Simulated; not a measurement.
# NbCuS2 (NaFeO2 type): one cell, many starting occupations

Aim: start the open shells of NbCuS2 (NaFeO2 type) from different occupation matrices at one fixed cell, and see in which states the SCF ends. Cell and atoms stay fixed. This structure was made by substitution into a known type, so it needn't be the compound's stable form.

Method: DFT PBE+U (U_eff = 8 eV on Nb d), plane waves, PAW.

3 further runs of the same task are left out: 3 that didn't finish.

## 1. Starting point

Symmetry: R-3m, No. 166, trigonal system. The conventional cell has a = 3.676 Å, b = 3.676 Å, c = 20.018 Å, α = 90.00°, β = 90.00°, γ = 120.00°. Around Cu (site symmetry -3m) lie 6 S at 2.92 Å. Nb (site symmetry -3m) has 6 S at 2.51 Å as nearest neighbours. S (site symmetry 3m) has 3 Nb at 2.51 Å and 3 Cu at 2.92 Å as nearest neighbours.

As a file:

```cif
data_structure
_symmetry_space_group_name_H-M 'R-3m:H'
_symmetry_Int_Tables_number 166
_cell_length_a 3.6760
_cell_length_b 3.6760
_cell_length_c 20.0179
_cell_angle_alpha 90.000
_cell_angle_beta 90.000
_cell_angle_gamma 120.000
_cell_volume 234.26
loop_
_atom_site_label
_atom_site_type_symbol
_atom_site_symmetry_multiplicity
_atom_site_Wyckoff_symbol
_atom_site_fract_x
_atom_site_fract_y
_atom_site_fract_z
_atom_site_occupancy
Cu1 Cu 3 b 0.33333 0.66667 0.16667 1
Nb1 Nb 3 a 0.00000 0.00000 0.00000 1
S1 S 6 c 0.00000 0.00000 0.26670 1
```

Magnetic order typed: ferromagnetic.

The runs: from atoms, symmetry kept, no search; natural orbitals of the symmetric run, filled by rank; random orbitals: single harmonics, first filling; random orbitals: fully mixed, first filling.

## 2. From atoms, symmetry kept, no search

input.yaml reads:

```yaml
crystal:
  lattice:
    - [1.83799371, 1.06116616, 6.67261853]
    - [-1.83799371, 1.06116616, 6.67261853]
    - [0.0, -2.12233232, 6.67261853]
  atoms:
    - { symbol: Cu, position: [0.5, 0.5, 0.5] }
    - { symbol: Nb, position: [0.0, 0.0, 0.0], spin: 2.0 }
    - { symbol: S, position: [0.2667, 0.2667, 0.2667] }
    - { symbol: S, position: [0.7333, 0.7333, 0.7333] }
basis:
  ecutwfc: 420
  ecutrho_ratio: 4
kpoints:
  mp_grid: { grid: [6, 6, 6] }
hamiltonian:
  xc: pbe
  hubbard: { sites: [{ site: 1, l: d, u_eff: 8.0 }] }
scf:
  occupations: { method: gaussian, width: 0.05 }
  lower_state_search: "off"
  max_iter: 150
output:
  forces: true
  stress: true
  eigenvalues: true
  populations: true
  hubbard: { sites: [{ site: 1, l: d }] }
magnetization:
  spin_polarized: true
```

On the command line:

```
$ dft run input.yaml --threads 2 --pin off --max-ram 3072MiB --backend cpu --events-out ev --progress --plain --runs-dir out
```

The program printed:

```text
Warning: RAYON_NUM_THREADS=2 ignored (pool sized by the plan → 2); use --threads N
basis.fft_grid_basis auto: the FFT boxes are laid along the combinations [[1, 0, -1], [0, 1, -1], [0, 0, 1]] of the cell's own vectors, 3.676, 3.676 and 7.002 Å long. The dense box has 25×25×48 points. Along the cell's own vectors, as sized, it would have 48×48×48, 3.69 times as many. Of the 12 symmetry operations that the crystal satisfies within crystal.symmetry.tolerance (time reversal apart; of a slab, those that keep its plane) the dense box along the cell's own vectors carries 12, and the one as laid loses 8 of those. basis.fft_grid_basis: typed keeps the cell's own vectors: state it where this run's energies or levels are differenced outside the engine with another run's, or held beside a run that keeps those vectors.
Cu: projections on atomic orbitals take those of the free atom [Ne] 3s2 3p6 3d10 4s1, of charge +0.00 (hamiltonian.pseudopotentials.projection_atoms); the dataset's partial waves leave at most 2.0e-6 of an orbital's norm unspanned inside its sphere
Nb: projections on atomic orbitals take those of the free atom [Ar 3d10] 4s2 4p6 4d4 5s1, of charge +0.00 (hamiltonian.pseudopotentials.projection_atoms); the dataset's partial waves leave at most 4.9e-6 of an orbital's norm unspanned inside its sphere
S: projections on atomic orbitals take those of the free atom [Ne] 3s2 3p4, of charge +0.00 (hamiltonian.pseudopotentials.projection_atoms); the dataset's partial waves leave at most 1.6e-7 of an orbital's norm unspanned inside its sphere
Engine: dft, aarch64-unknown-linux-gnu
Pseudopotentials: kind: paw
Pseudopotential: Cu, paw, valence charge 19, recommended cutoff 420 eV (normal), Cu.paw
Pseudopotential: Nb, paw, valence charge 13, recommended cutoff 420 eV (normal), Nb.paw
Pseudopotential: S, paw, valence charge 6, recommended cutoff 420 eV (normal), S.paw
Functional definition: PBE
  parameter kappa = 0.804
  parameter beta = 0.06672455060314922
  exchange = pbe_x(kappa = kappa, mu = beta*pi^2/3)
  correlation = pbe_c(beta = beta)
Crystal: 4 atoms, lattice volume = 78.086 Å³
Basis set: ecut = 420 eV, 1529 PW (Γ), FFT grids on a1−a3, a2−a3, a3, exchange–correlation on 50×50×96 points (8 copies of the dense FFT grid, shifted against one another)
Bands: 28, of which v1, the nominal top of the filled ones, is band 22 counted from 1 (21 counted from 0)
Symmetry: 12 space group operations
Space group: R-3m (ITA 166), of the structure as read, at distance tolerance 4.3e-5 Å
Magnetic group: BNS 166.97 (UNI 1327), of the structure as read, at distance tolerance 4.3e-5 Å
k-points: 32 of 216
Non-local potential: Cu, projectors of the file, l = 0: 3, l = 1: 2, l = 2: 3, l = 3: 1
Non-local potential: Nb, projectors of the file, l = 0: 3, l = 1: 2, l = 2: 2, l = 3: 1
Non-local potential: S, projectors of the file, l = 0: 2, l = 1: 2, l = 2: 2
PAW form: soft (Blöchl's): semilocal exchange-correlation on the pseudo side does not see the compensation charge
PAW one-centre angular grid: Cu, 590 points (default); XC on 64 Gauss nodes
PAW one-centre angular grid: Nb, 590 points (default); XC on 64 Gauss nodes
PAW one-centre angular grid: S, 110 points (default); XC on 64 Gauss nodes
Initial density: superposition of atomic densities (chi_scale 0.1, normalization cell, long waves kept (reshape's long-wave potential 0.11 eV rms))
Starting moments: Σ|m| = 2 μB on 1 of 4 sites
Initial wavefunctions: pseudopotential atomic-orbital guess
Functional: x = pbe(κ = 0.804, μ = 0.2195149727645171), c = pbe(β = 0.06672455060314922)
SCF iter   1: F=—  HF=-12976.975672 eV  |F-HF|=—  |Δ(HF+E_count)|=         —  Δρ=1.25e-1 (↑1.25e-1 ↓9.53e-2)  dr2=5.63e1  dr2_m=5.69e-1  M=2.970 μB ∫|m|=3.601 μB  β_m=1.00  ethr=3.10e-3  ⟨swp⟩=5.9  Hψ=7650  notcnv=0
preconditioner: auto → Kerker (q_TF=auto, 2.480 Å⁻¹)  [metal: Δε(μ)=0.001 eV  Ē_g=7.007 eV  σ=0.050 eV  W_gap=0.01  n_scr=22 (ndim 8)  ℏωp=22.2 eV  f_vac=0.000  D(μ)=19.26/eV (n_scr^D=398)]
spin=Collinear: Kerker preconditioning applied to the charge; magnetization (m = ρ↑ − ρ↓) channel mixes plain (no charge-response kernel on spin).
SCF iter   2: F=—  HF=-12977.401589 eV  |F-HF|=—  |Δ(HF+E_count)|=   4.26e-1  Δρ=8.12e-2 (↑8.12e-2 ↓5.59e-2)  dr2=7.52e0  dr2_m=2.86e-1  M=2.000 μB ∫|m|=2.903 μB  β_m=0.30  ethr=3.10e-3  ⟨swp⟩=3.0  Hψ=4934  notcnv=0  defer=61
SCF iter   3: F=—  HF=-12975.357716 eV  |F-HF|=—  |Δ(HF+E_count)|=    2.04e0  Δρ=2.04e-2 (↑1.79e-2 ↓2.04e-2)  dr2=2.45e0  dr2_m=5.31e-2  M=2.000 μB ∫|m|=3.270 μB  β_m=0.30  ethr=3.10e-3  ⟨swp⟩=2.1  Hψ=4028  notcnv=0  defer=84
SCF iter   4: F=—  HF=-12975.543836 eV  |F-HF|=—  |Δ(HF+E_count)|=   1.86e-1  Δρ=6.60e-2 (↑6.60e-2 ↓2.11e-2)  dr2=7.34e0  dr2_m=3.93e-1  M=2.052 μB ∫|m|=3.813 μB  β_m=1.00  ethr=3.10e-3  ⟨swp⟩=2.1  Hψ=4016  notcnv=0  defer=85
SCF iter   5: F=—  HF=-12975.166361 eV  |F-HF|=—  |Δ(HF+E_count)|=   3.77e-1  Δρ=4.20e-2 (↑4.20e-2 ↓1.82e-2)  dr2=4.79e-1  dr2_m=6.33e-1  M=2.000 μB ∫|m|=3.175 μB  β_m=0.30  ethr=3.10e-3  ⟨swp⟩=3.2  Hψ=2809  notcnv=0  defer=83
SCF iter   6: F=—  HF=-12975.264277 eV  |F-HF|=—  |Δ(HF+E_count)|=   9.79e-2  Δρ=1.69e-2 (↑6.30e-3 ↓1.69e-2)  dr2=4.32e-1  dr2_m=8.37e-2  M=2.000 μB ∫|m|=3.408 μB  β_m=1.00  ethr=1.09e-3  ⟨swp⟩=2.5  Hψ=2694  notcnv=0  defer=81
SCF iter   7: F=—  HF=-12975.312076 eV  |F-HF|=—  |Δ(HF+E_count)|=   4.78e-2  Δρ=8.66e-3 (↑2.05e-3 ↓8.66e-3)  dr2=6.60e-2  dr2_m=1.12e-2  M=2.000 μB ∫|m|=3.347 μB  β_m=0.30  ethr=9.82e-4  ⟨swp⟩=2.3  Hψ=2027  notcnv=0  defer=81
SCF iter   8: F=—  HF=-12975.357550 eV  |F-HF|=—  |Δ(HF+E_count)|=   4.55e-2  Δρ=6.97e-3 (↑3.93e-3 ↓6.97e-3)  dr2=8.45e-2  dr2_m=2.43e-3  M=2.000 μB ∫|m|=3.358 μB  β_m=0.30  ethr=1.50e-4  ⟨swp⟩=2.1  Hψ=2235  notcnv=0  defer=80
Mixer restart at iter 8: flushing history
spin-set hold released at iteration 8 (site moments contracting): the magnetisation degrees of freedom join the quasi-Newton model from the next iteration; the mixer history was flushed
SCF iter   9: F=—  HF=-12975.378914 eV  |F-HF|=—  |Δ(HF+E_count)|=   2.14e-2  Δρ=4.64e-3 (↑4.64e-3 ↓3.37e-3)  dr2=2.52e-3  dr2_m=1.10e-2  M=2.000 μB ∫|m|=3.304 μB  β_m=0.39  ethr=1.50e-4  ⟨swp⟩=2.1  Hψ=2429  notcnv=0  defer=79
[... 3 lines left out ...]
SCF iter  13: F=—  HF=-12975.426141 eV  |F-HF|=—  |Δ(HF+E_count)|=   4.22e-4  Δρ=7.53e-4 (↑7.53e-4 ↓1.14e-4)  dr2=5.39e-4  dr2_m=8.16e-5  M=2.000 μB ∫|m|=3.275 μB  β_m=0.90  ethr=4.01e-7  ⟨swp⟩=2.2  Hψ=2867  notcnv=0  defer=76
SCF iter  14: F=—  HF=-12975.426307 eV  |F-HF|=—  |Δ(HF+E_count)|=   1.66e-4  Δρ=1.09e-3 (↑1.09e-3 ↓3.26e-4)  dr2=1.36e-3  dr2_m=1.07e-4  M=2.000 μB ∫|m|=3.277 μB  β_m=0.87  ethr=4.01e-7  ⟨swp⟩=2.2  Hψ=2475  notcnv=0  defer=76  recentre
SCF iter  15: F=—  HF=-12975.426195 eV  |F-HF|=—  |Δ(HF+E_count)|=   1.12e-4  Δρ=6.96e-5 (↑6.96e-5 ↓2.03e-5)  dr2=2.81e-6  dr2_m=7.22e-7  M=2.000 μB ∫|m|=3.270 μB  β_m=0.94  ethr=4.01e-7  ⟨swp⟩=2.0  Hψ=3083  notcnv=0  defer=76
SCF iter  16: F=—  HF=-12975.426207 eV  |F-HF|=—  |Δ(HF+E_count)|=   1.18e-5  Δρ=3.83e-5 (↑3.83e-5 ↓1.98e-5)  dr2=8.05e-7  dr2_m=2.33e-7  M=2.000 μB ∫|m|=3.269 μB  β_m=0.97  ethr=6.38e-9  ⟨swp⟩=2.4  Hψ=3073  notcnv=0  defer=79
SCF iter  17: F=—  HF=-12975.426217 eV  |F-HF|=—  |Δ(HF+E_count)|=   9.74e-6  Δρ=1.79e-5 (↑1.79e-5 ↓5.06e-6)  dr2=3.76e-7  dr2_m=5.77e-8  M=2.000 μB ∫|m|=3.269 μB  β_m=0.98  ethr=1.83e-9  ⟨swp⟩=2.5  Hψ=3440  notcnv=0  defer=79
iter 18 did not close the SCF: its close was put off for a magnetic moment that had not settled (scf_convergence_deferred on its scf_iter line)
SCF iter  18: F=-12975.426218 eV  HF=-12975.426218 eV  |F-HF|=2.44e-8  |Δ(HF+E_count)|=   1.36e-6  Δρ=6.85e-6 (↑6.85e-6 ↓4.72e-6)  dr2=6.19e-8  dr2_m=1.19e-8  M=2.000 μB ∫|m|=3.270 μB  β_m=0.99  ethr=2.27e-10  ⟨swp⟩=7.1  Hψ=8633  notcnv=0
iter 19 did not close the SCF: its close was put off for a magnetic moment that had not settled (scf_convergence_deferred on its scf_iter line)
SCF iter  19: F=-12975.426218 eV  HF=-12975.426218 eV  |F-HF|=4.34e-8  |Δ(HF+E_count)|=   1.07e-7  Δρ=8.67e-6 (↑8.67e-6 ↓1.34e-6)  dr2=6.52e-8  dr2_m=1.06e-8  M=2.000 μB ∫|m|=3.270 μB  β_m=1.00  ethr=1.41e-10  ⟨swp⟩=2.1  Hψ=5923  notcnv=0
SCF iter  20: F=-12975.426218 eV  HF=-12975.426218 eV  |F-HF|=1.64e-11  |Δ(HF+E_count)|=   1.96e-9  Δρ=8.33e-7 (↑8.33e-7 ↓2.60e-7)  dr2=8.00e-10  dr2_m=1.21e-10  M=2.000 μB ∫|m|=3.270 μB  ethr=1.41e-10  ⟨swp⟩=2.0  Hψ=5258  notcnv=0
the search or the solves at the SCF's close seem to have found levels that the self-consistency loop had missed (the run counts 1). By its estimate they hold under 1e-12 electrons; where the run keeps them, the occupations were computed again with them
SCF 1 converged in 20 iterations: F = -12975.426218 eV  dr2 = 8.00e-10
SCF converged after 20 iterations
Magnetization: 2.0000 μB (23.0000 up, 21.0000 down)
Absolute magnetization: 3.2684 μB (∫|ρ↑−ρ↓|, with the PAW one-centre terms)
Spin contamination: 0.5535 ħ² per cell (⟨S²⟩ above its minimum at these occupations)
Per-site moments (μB) at R_I (Å): [(-0.12438926569249713, 1.203631727010887), (1.6664703505309353, 1.0340073826874052), (-0.2145220056492824, 1.0340073826874052), (-0.21452200564928234, 1.0340073826874054)]
Free energy (F): -12975.426218 eV
Harris-Foulkes:  -12975.426218 eV  (|F-HF|=1.64e-11)
Internal energy: -12975.423001 eV  (E = F + TS)
E sigma→0 (E₀):  -12975.424609 eV
Entropy (-TS):   -0.003217 eV (-0.804 meV/atom)
Fermi energy:    8.892867 eV
--- Per-component energies (eV) ---
  E_band       = -624.104847
  E_kinetic    = 911.918558
  E_local      = -6706.832586  (includes V_loc(G=0)·N_el)
  E_nonlocal   = 588.968646
  E_hartree    = 2844.566736
  E_xc         = -456.188736
  E_vxc        = -499.037348  (∫ρ·V_xc dr)
  E_hubbard    = 5.041069  (on-site DFT+U / exact-exchange correction)
  E_vhub       = -5.779959  (the Hubbard potential's part of the band-sum identity)
  E_paw        = -5955.364260  (= ΣΔE_a)
  E_vpaw       = -602.477929  (= ΣTr[D̂ρ^β])
  E_aug_tail   = 0.000291  (compensation charges beyond the density's cutoff)
  E_ewald      = -4207.532718
  E_smearing   = -0.003217  (= −TS)
  E_closure    = 0.000000  (closes the sum)
  Σ components = -12975.426218   (vs F -12975.426218, Δ=0.00e0)
--- Forces (eV/Å), atoms counted from 1 ---
  atom   1  Cu    -0.00000000     0.00000000     0.00000000
  atom   2  Nb     0.00000000     0.00000000    -0.00000000
  atom   3  S     -0.00000000     0.00000000    -2.87934139
  atom   4  S      0.00000000    -0.00000000     2.87934139
  max |Σ_I F_I| component: 4.44e-16 eV/Å
--- Stress (GPa, compression-positive) ---
        9.795542       0.000000       0.000000
        0.000000       9.795542       0.000000
        0.000000       0.000000       1.500742
  P = ⅓ Tr σ = 7.0306 GPa (70.306 kbar)
--- Band table (eV; the first three rows and the last of 64) ---
  k-point 0 ↑: bands = ["-101.8751", "-59.3083", "-59.3083", "-59.2800", "-45.4958", "-21.7641", "-21.6726", "-21.6726", "-4.2817", "-2.7821", "2.4412", "4.7091", "4.7091", "7.2674", "7.3243", "7.3243", "7.6777", "7.9175", "7.9175", "8.0745", "8.0745", "8.2375", "8.4586", "8.4586", "10.9160", "13.9294", "14.3283", "14.3283"]
  k-point 1 ↑: bands = ["-101.8747", "-59.3084", "-59.3083", "-59.2800", "-45.4900", "-21.7560", "-21.7170", "-21.6823", "-3.9844", "-2.7383", "2.8613", "4.0798", "5.0935", "6.3971", "6.8393", "7.2744", "7.3688", "7.8610", "7.8985", "7.9175", "8.0739", "8.4740", "8.7153", "8.9960", "11.5201", "13.2223", "14.0136", "15.2042"]
  k-point 2 ↑: bands = ["-101.8741", "-59.3088", "-59.3084", "-59.2800", "-45.4843", "-21.8010", "-21.7396", "-21.7012", "-3.3113", "-2.6904", "2.9847", "4.1252", "5.1388", "6.0011", "6.2913", "6.5981", "7.5442", "7.8035", "7.8133", "7.9876", "8.0542", "8.4857", "8.9657", "9.0321", "11.3046", "13.9066", "14.4345", "14.7594"]
  k-point 31 ↓: bands = ["-102.0611", "-59.4920", "-59.4920", "-59.4570", "-44.1585", "-20.2629", "-20.1412", "-20.1412", "-4.2223", "-3.1859", "5.3062", "5.4256", "6.5375", "6.5375", "7.2589", "7.2589", "7.6944", "7.7699", "7.7699", "8.6791", "8.6791", "12.1597", "14.1109", "14.1155", "14.1155", "14.9198", "15.2824", "15.2824"]
Occupation matrices written to <dir>
--- Löwdin populations: 4 sites ---
  site symbol       q [e]    m [muB]
     0     Cu     18.4139    -0.0583
     1     Nb     12.4970     2.7126
     2      S      6.4563    -0.3494
     3      S      6.4563    -0.3494
  spilling = 0.004013 (of n_electrons = 44.000000)
--- Occupation matrices: 1 shell (run DFT+U table (all-electron-ortho-atomic); ε = 9.46e-4) ---
  Nb1 d_4D: site group D3d (-3m)
  Nb1 d_4D up     Tr n = 3.3116  λ = 0.321 0.321 0.880 0.894 0.894  [2× xz 0.35 (Eg 1.00) Eg(1.00) | z2 1.00 (T2g 1.00) A1g(1.00) | 2× x2-y2 0.35 (T2g 1.00) Eg(1.00)]
  Nb1 d_4D dn     Tr n = 0.6540  λ = 0.055 0.061 0.061 0.238 0.238  [z2 1.00 (T2g 1.00) A1g(1.00) | 2× x2-y2 0.31 (T2g 1.00) Eg(1.00) | 2× xz 0.31 (Eg 1.00) Eg(1.00)]
  Tr n, λ and their labels are of the run-group-symmetrised matrices; stabiliser: 12 of 24 elements of G0×{1,Θ} (closed), max defect 3.0e-15 at τ = 2.0e-4
```

It took 19 s on 2 threads of Arm Neoverse N1, shared host; peak memory 0.48 GiB.

It ends with no gap, pressure 7.0 GPa, moments in spheres Cu -0.12; Nb 1.67; S -0.21 μB, largest force component 2.88 eV/Å, 12 symmetry operations imposed.

The shells' filling, with natural orbitals sorted by occupation:

| shell | channel | electrons | over 0.8 | 0.2 to 0.8 | under 0.2 |
| --- | --- | --- | --- | --- | --- |
| Nb 4d (atom 2) | up | 3.31 | 3 | 2 | 0 |
| Nb 4d (atom 2) | down | 0.65 | 0 | 2 | 3 |

(Part 1 of 4 ends here.)
